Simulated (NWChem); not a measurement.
# Correlation energy of bromotrifluoromethane (CBrF3)

SMILES: FC(F)(Br)F
```xyz
5

F      1.2957    -0.5533     1.0725
C      0.8140     0.0419     0.0000
F      1.2957    -0.5533    -1.0725
F      1.2001     1.3019     0.0000
Br    -1.1145    -0.0574     0.0000
```
Charge 0, spin multiplicity 1.

The numbers come from NWChem runs, not from measurements. Structure: optimised with PBE0/def2-SVP, a minimum by its harmonic frequencies.

Basis set: 6-31G*. Each correlation energy counts from its own Hartree-Fock reference.

The Hamiltonian is non-relativistic. The correlated methods keep 13 core orbitals frozen. The Pople sets run with spherical d functions. Coupled-cluster values serve here as a point of comparison, not as the truth.

Question: Order these methods by the correlation energy they give, lowest first: MP2, SCS-MP2, CCSD, CCSD+T(CCSD), CCSD(T).

Answer: CCSD+T(CCSD) (-910.6 mHa), CCSD(T) (-908.2 mHa), CCSD (-888.3 mHa), MP2 (-884.3 mHa), SCS-MP2 (-834.0 mHa)
